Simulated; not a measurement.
# interstitial H in Ge: molecular dynamics, part 3 of 3

Purpose: to see whether the interstitial stays in its void or moves on. The start is relaxed first. Runs: 300 steps of 0.5 fs under a Langevin thermostat at 600 K; 300 steps of 0.75 fs under a Langevin thermostat at 840 K. The host cell (diamond) has 16 atoms; the extra atom is the last.

DFT LDA, plane waves, PAW, scalar-relativistic, no spin polarisation. Earlier steps stand in the parts before.

## 10. Frames and traces

One step in 22; energies are changes from step 0; msd is the mean square displacement from the start, the centre of mass held:

| time (fs) | T (K) | potential energy change (meV/atom) | msd H (Å²) | msd Ge (Å²) |
| --- | --- | --- | --- | --- |
| 0.0 | 791 | 0.0 | 0.000 | 0.000 |
| 16.5 | 874 | -1.5 | 0.196 | 0.006 |
| 33.0 | 752 | -3.6 | 0.399 | 0.022 |
| 49.5 | 785 | 24.5 | 1.376 | 0.037 |
| 66.0 | 671 | 11.7 | 0.554 | 0.048 |
| 82.5 | 706 | 7.2 | 1.147 | 0.058 |
| 99.0 | 656 | 24.1 | 0.620 | 0.071 |
| 115.5 | 848 | 24.6 | 2.364 | 0.082 |
| 132.0 | 837 | 17.4 | 2.630 | 0.095 |
| 148.5 | 760 | 59.2 | 1.461 | 0.118 |
| 165.0 | 696 | 72.6 | 2.618 | 0.141 |
| 181.5 | 925 | 42.5 | 2.108 | 0.151 |
| 198.0 | 896 | 25.2 | 2.042 | 0.154 |
| 214.5 | 646 | 41.7 | 2.774 | 0.155 |
| 225.0 | 746 | 38.3 | 2.551 | 0.154 |

time (fs), T (K) and a bar:
```
      0.0        791 ###############
      9.8        777 ##############
     19.5        965 ##########################
     29.2        740 ############
     39.0        690 #########
     48.8        802 ################
     58.5        710 ##########
     68.2        616 ####
     78.0        748 ############
     87.8        815 ################
     97.5        697 #########
    107.2        766 #############
    117.8        924 #######################
    127.5        739 ############
    137.2       1026 ##############################
    147.0        882 #####################
    156.8        557 
    166.5        691 #########
    176.2       1005 #############################
    186.0        948 #########################
    195.8        860 ###################
    205.5        778 ##############
    215.2        622 ####
    225.0        746 ############
```

Bonds that form or break, judged by distance (formed within 1.15 times the sum of covalent radii and held on average over 12 fs, broken when stretched by half; pairs already stretched at the start don't count as bonds):

| time (fs) | bond | event |
| --- | --- | --- |
| 12.8 | Ge10–H17 | forms |
| 112.5 | Ge11–H17 | breaks |
| 128.2 | Ge10–Ge11 | forms |

Pair distribution over the second half of the run:

| r (Å) | g Ge–Ge | g Ge–H |
| --- | --- | --- |
| 0.68 | 0.00 | 0.00 |
| 0.84 | 0.00 | 0.00 |
| 1.00 | 0.00 | 0.00 |
| 1.16 | 0.00 | 0.00 |
| 1.32 | 0.00 | 0.00 |
| 1.48 | 0.00 | 0.09 |
| 1.64 | 0.00 | 0.36 |
| 1.80 | 0.00 | 0.52 |
| 1.96 | 0.00 | 1.19 |
| 2.12 | 0.06 | 1.27 |
| 2.28 | 1.49 | 1.76 |
| 2.44 | 4.17 | 2.20 |
| 2.60 | 2.02 | 2.35 |
| 2.76 | 0.21 | 1.64 |
| 2.92 | 0.00 | 1.20 |
| 3.08 | 0.00 | 1.24 |

First peaks of g(r) that rise above 1 (not always the tallest), and, where a minimum follows, the mean number of second-named atoms round a first-named one up to the next minimum:

| pair | peak (Å) | height | minimum (Å) | neighbours |
| --- | --- | --- | --- | --- |
| Ge–Ge | 2.44 | 4.2 | 2.92 | 4.0 |
| Ge–H | 2.36 | 2.2 | - | - |

## 11. Positions and forces

Extended XYZ, with forces in eV/Å:

```xyz
17
Lattice="0.000 5.660 5.660 5.660 0.000 5.660 5.660 5.660 0.000" Properties=species:S:1:pos:R:3:forces:R:3 pbc="T T T" time_fs=37.5 T=676 dE=0.1511
Ge    0.122    0.098   -0.110    0.193    0.059   -0.298
Ge    1.697    1.314    1.299   -1.363    0.436    1.103
Ge    2.840    2.818   -0.132    1.051   -0.172    0.718
Ge    4.501    4.180    1.157   -0.369   -0.486    0.130
Ge    2.936   -0.073    2.913   -0.454    0.531   -0.429
Ge    4.189    1.409    4.250    0.815    1.016    0.294
Ge    5.652    3.079    3.011   -0.152   -0.948   -0.069
Ge    7.217    4.352    4.377   -1.474    0.683    0.043
Ge   -0.092    2.766    2.670   -0.384   -1.244   -1.097
Ge    1.052    3.890    4.314    1.020    0.232    1.434
Ge    3.117    5.535    2.581   -0.990    0.236    0.660
Ge    4.140    6.956    4.234    1.456    0.236   -0.406
Ge    2.895    2.732    5.850   -1.320   -0.317   -0.254
Ge    4.193    4.401    6.995    0.946   -0.975    0.078
Ge    5.759    5.826    5.838   -0.410   -0.239   -1.213
Ge    7.015    7.097    7.387    0.898    0.398    0.209
H     2.562    4.396    3.985    0.538    0.556   -0.904
17
Lattice="0.000 5.660 5.660 5.660 0.000 5.660 5.660 5.660 0.000" Properties=species:S:1:pos:R:3:forces:R:3 pbc="T T T" time_fs=75.0 T=715 dE=0.1501
Ge    0.127    0.136   -0.186    0.807    0.110    0.701
Ge    1.644    1.326    1.339   -1.130    0.604    0.380
Ge    2.853    2.729   -0.163    1.287    0.332    0.840
Ge    4.631    4.174    1.126   -0.523   -1.412    0.525
Ge    3.016    0.020    2.828   -0.517   -0.408    0.385
Ge    4.316    1.498    4.249   -0.595    0.175   -0.111
Ge    5.835    2.975    3.172   -0.649   -0.233   -2.171
Ge    7.217    4.336    4.401    0.037    1.800    0.442
Ge   -0.045    2.778    2.649    0.915   -0.620    0.520
Ge    1.303    4.031    4.383   -0.521   -0.711   -0.496
Ge    3.097    5.378    2.569    0.688    2.536   -0.924
Ge    4.289    6.982    4.196    0.154   -0.355   -0.812
Ge    2.866    2.743    5.773   -0.256   -0.160    0.148
Ge    4.284    4.287    6.983   -0.503   -0.750    0.682
Ge    5.642    5.775    5.879    1.357    0.636   -1.272
Ge    7.146    7.099    7.360   -0.155   -0.406    0.034
H     2.897    4.322    3.618   -0.398   -1.139    1.128
17
Lattice="0.000 5.660 5.660 5.660 0.000 5.660 5.660 5.660 0.000" Properties=species:S:1:pos:R:3:forces:R:3 pbc="T T T" time_fs=112.5 T=920 dE=0.4394
Ge    0.139    0.146   -0.090   -0.311   -0.584    0.060
Ge    1.490    1.411    1.354    1.203    0.224    0.429
Ge    2.933    2.741   -0.217    0.566   -0.053    0.936
Ge    4.647    4.057    1.198   -0.297   -0.737   -0.072
Ge    2.966   -0.080    2.765   -0.669    1.311    0.923
Ge    4.287    1.530    4.319   -1.022   -1.163   -0.653
Ge    5.805    2.765    3.069    0.827    1.399   -0.827
Ge    7.233    4.399    4.404   -0.592   -0.220   -0.579
Ge    0.002    2.647    2.816    1.680    1.786   -0.672
Ge    1.446    4.207    4.271    0.664   -0.814   -1.211
Ge    3.144    5.409    2.491   -0.092    0.276    1.453
Ge    4.438    6.973    4.123   -1.779   -1.843    1.066
Ge    2.804    2.736    5.733    0.014    0.922    0.225
Ge    4.295    4.139    7.160    0.302   -0.373   -0.908
Ge    5.690    5.693    5.834    0.602    0.167    0.060
Ge    7.278    7.075    7.313   -0.967   -0.705   -0.295
H     2.908    3.342    3.391   -0.129    0.407    0.064
17
Lattice="0.000 5.660 5.660 5.660 0.000 5.660 5.660 5.660 0.000" Properties=species:S:1:pos:R:3:forces:R:3 pbc="T T T" time_fs=150.0 T=860 dE=1.0573
Ge    0.088    0.090   -0.150    0.036   -1.213    1.124
Ge    1.597    1.358    1.366   -1.096    1.125   -0.870
Ge    2.972    2.737   -0.179   -0.797    0.262   -0.211
Ge    4.478    3.859    1.264    0.658    1.405    0.025
Ge    2.855   -0.030    2.734    1.891    0.759   -0.481
Ge    4.211    1.347    4.253   -0.383    0.947   -0.040
Ge    5.857    2.749    3.012   -0.370    0.348   -0.120
Ge    7.244    4.503    4.165   -1.472   -2.155    2.190
Ge    0.111    2.761    2.901   -0.636   -1.239   -0.474
Ge    1.486    4.294    4.034    0.899    0.261    1.404
Ge    3.036    5.565    2.451    2.177   -1.404    1.680
Ge    4.374    6.877    4.246   -0.260    0.035   -0.811
Ge    2.774    2.808    5.769    0.429    0.477   -1.381
Ge    4.238    4.061    7.236    0.988    0.776   -1.202
Ge    5.854    5.793    5.796   -1.038   -1.792   -0.162
Ge    7.256    7.014    7.221   -1.365    1.583   -0.337
H     2.123    3.446    2.755    0.339   -0.177   -0.334
17
Lattice="0.000 5.660 5.660 5.660 0.000 5.660 5.660 5.660 0.000" Properties=species:S:1:pos:R:3:forces:R:3 pbc="T T T" time_fs=187.5 T=992 dE=0.5429
Ge    0.082   -0.015   -0.052   -0.178   -0.542   -0.642
Ge    1.592    1.386    1.198   -1.413   -0.232    2.081
Ge    2.792    2.679   -0.235    0.815    1.281   -0.939
Ge    4.463    3.853    1.123   -0.083    0.729    0.724
Ge    2.950    0.023    2.736   -0.752   -1.188   -1.230
Ge    4.165    1.299    4.184    1.388    1.133    1.130
Ge    5.805    2.784    2.974   -0.928   -0.244   -0.601
Ge    7.060    4.422    4.196    1.143   -0.665   -0.306
Ge    0.138    2.844    2.904   -0.302   -1.426   -0.631
Ge    1.659    4.357    3.945   -0.196   -0.257    0.882
Ge    3.142    5.611    2.509    0.298   -0.080   -0.690
Ge    4.294    6.861    4.209    0.951    0.769   -0.210
Ge    2.782    2.819    5.561    1.223    1.137   -0.855
Ge    4.328    4.054    7.096    0.200    0.967   -0.661
Ge    5.879    5.743    5.715   -1.482   -0.293    1.036
Ge    7.257    7.241    7.081   -0.677   -1.115    0.751
H     2.651    3.438    2.623   -0.009    0.027    0.161
17
Lattice="0.000 5.660 5.660 5.660 0.000 5.660 5.660 5.660 0.000" Properties=species:S:1:pos:R:3:forces:R:3 pbc="T T T" time_fs=225.0 T=746 dE=0.6506
Ge    0.013   -0.095   -0.113    1.740    0.477   -0.388
Ge    1.400    1.437    1.196    0.798   -0.343    1.070
Ge    2.810    2.767   -0.323    1.051   -1.125    0.925
Ge    4.470    4.011    1.060   -0.737   -1.421    1.187
Ge    3.026   -0.079    2.632   -1.286    0.438    0.248
Ge    4.351    1.298    4.224   -0.892   -0.122   -1.024
Ge    5.758    2.704    2.883   -0.546    1.137   -0.160
Ge    7.100    4.250    4.234   -0.002    1.282   -1.413
Ge    0.117    2.806    2.883    0.328    0.170   -1.175
Ge    1.655    4.380    3.955    0.055   -0.478    0.091
Ge    3.285    5.516    2.525   -1.152    1.103   -0.213
Ge    4.461    6.918    4.141   -0.987    0.462   -0.071
Ge    2.890    2.810    5.355    0.110    0.605    1.351
Ge    4.439    4.163    6.945   -0.810   -0.876    0.070
Ge    5.739    5.685    5.691    1.344    0.352    0.581
Ge    7.226    7.282    7.110    1.122   -1.822   -1.146
H     2.634    3.087    2.771   -0.138    0.160    0.067
```

On run 2: Against a set 840 K the second half averages 814 K with a spread of 132 K (in equilibrium 17 atoms would scatter by about 166 K, over a far longer run). The bonding pattern changes, first at 12.8 fs: Ge10–H17 forms. The atom that moves most swings out by 1.69 Å (the median distance to the nearest neighbour, bonds to H left out, is 2.36 Å), and none ends a neighbour distance from its start; hydrogen changes partners, as the bond table shows. The interstitial H17 strays up to 1.70 Å from where this run began and ends 1.60 Å from it (the host's drift taken out).

## 12. Summary of results

This closing draws on all 3 parts.

```
                                    quantity                                    value
                     relaxation of the start                  9 moves, 0.108 eV lower
                               run 1: length                      300 steps of 0.5 fs
     run 1: temperature, first and last step                            565 and 413 K
             run 1: temperature, second half            mean 467 K, from 366 to 578 K
        run 1: potential energy, second half  +40 meV/atom from this run's first step
run 1: mean square displacement, second half                       H 1.5, Ge 0.069 Å²
                               run 2: length                     300 steps of 0.75 fs
     run 2: temperature, first and last step                            791 and 746 K
             run 2: temperature, second half           mean 814 K, from 557 to 1104 K
        run 2: potential energy, second half  +41 meV/atom from this run's first step
run 2: mean square displacement, second half                       H 2.3, Ge 0.131 Å²
```

Mean temperatures of the second halves: 467 K, 814 K. Bonds changed in run 1, run 2. In the last run: the interstitial H17 strays up to 1.70 Å from where this run began and ends 1.60 Å from it (the host's drift taken out). Averages from a run of 225 fs with 17 atoms are rough. The nuclei move classically, without zero-point motion, which matters most for hydrogen. The cell holds an odd number of electrons and spin is off, so an unpaired electron is smeared over both spins. The settings are cheap ones for dynamics (low accuracy level or one k-point).

Wall time of the runs with 17 atoms in the input: LDA relaxation, 53 s; LDA dynamics run (2 runs), 19 to 23 min each. They ran on 4 threads of AMD EPYC 9R45 (Zen 5). Launch command: `dft run input.yaml --threads 4 --pin off --max-ram 10240MiB --backend cpu --events-out ev --progress --plain --runs-dir out`. This isn't a like-for-like benchmark. The machines were shared with other jobs. The program was a development build.
